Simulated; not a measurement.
Consider vertical energies of changing the electron count of CH3AlBrFO, SMILES FC[O][AlH][Br] (the DFT code, driven from Python).

`ip_ch3albrfo.py`
```python
import logging
import sys

import dft as az

logging.basicConfig(stream=sys.stdout, format='%(levelname)s %(message)s')
logger = logging.getLogger('calc')
logger.setLevel(logging.INFO)


def total_energy(molecule, charge=0, unpaired=0):
    calc = (
        molecule.calculation()
        .basis(gaussian='def2-SVPD')
        .functional('pbe', dispersion='d4')
    )
    if charge:
        calc = calc.charge(charge)
    if unpaired:
        calc = calc.spin('collinear', total=unpaired)
    return calc.run(threads=1, backend='cpu').report['free_energy_ev']

GEOMETRY = '''
F    -1.05010    1.37630    0.26930
C    -0.02770    0.83860    0.91130
O    -0.15240   -0.55870    0.85960
Al    0.27540   -1.17490   -0.84910
Br   -1.59200   -1.40290   -2.40060
H    -0.05300    1.18020    1.97170
H     0.96350    1.20980    0.48830
H     1.72850   -1.52560   -1.30620
'''

molecule = az.Crystal.molecule()
for line in GEOMETRY.strip().splitlines():
    symbol, *xyz = line.split()
    molecule = molecule.atom(symbol, [float(v) for v in xyz])

parent = total_energy(molecule, 0, 0)
cation = total_energy(molecule, 1, 1)
logger.info(f'E(N)   = {parent:.5f} eV')
logger.info(f'E(N-1) = {cation:.5f} eV  (1 unpaired)')
logger.info(f'vertical ionisation energy {cation - parent:.3f} eV')
anion = total_energy(molecule, -1, 1)
logger.info(f'E(N+1) = {anion:.5f} eV  (1 unpaired)')
logger.info(f'vertical electron affinity {parent - anion:.3f} eV' + ('' if anion < parent else ' (unbound in this basis)'))
logger.info(f'fundamental gap IP - EA = {cation + anion - 2 * parent:.3f} eV')
```

What does it cost to change the electron count at this fixed geometry?

At this unrelaxed geometry removing an electron costs 9.89 eV and adding one releases 0.46 eV.

The run itself:

Output of `python ip_ch3albrfo.py`:
```text
INFO E(N)   = -82460.56912 eV
INFO E(N-1) = -82450.67676 eV  (1 unpaired)
INFO vertical ionisation energy 9.892 eV
INFO E(N+1) = -82461.02533 eV  (1 unpaired)
INFO vertical electron affinity 0.456 eV
INFO fundamental gap IP - EA = 9.436 eV
```

Notes:
- The settings weren't tested for convergence.
- The geometry is a force-field or estimated start, not a minimum of this method, and the basis set is short of its limit. All parts are taken at fixed geometry, without zero-point energy. At an unrelaxed start these energies can be a whole eV from those at the minimum, and a small affinity can change sign.
- It ran for 72 s on 1 thread of Arm Neoverse V2, with other jobs on the host, peak memory 0.52 GiB.

(Lines on the test bed's own set-up are left out of the output.)
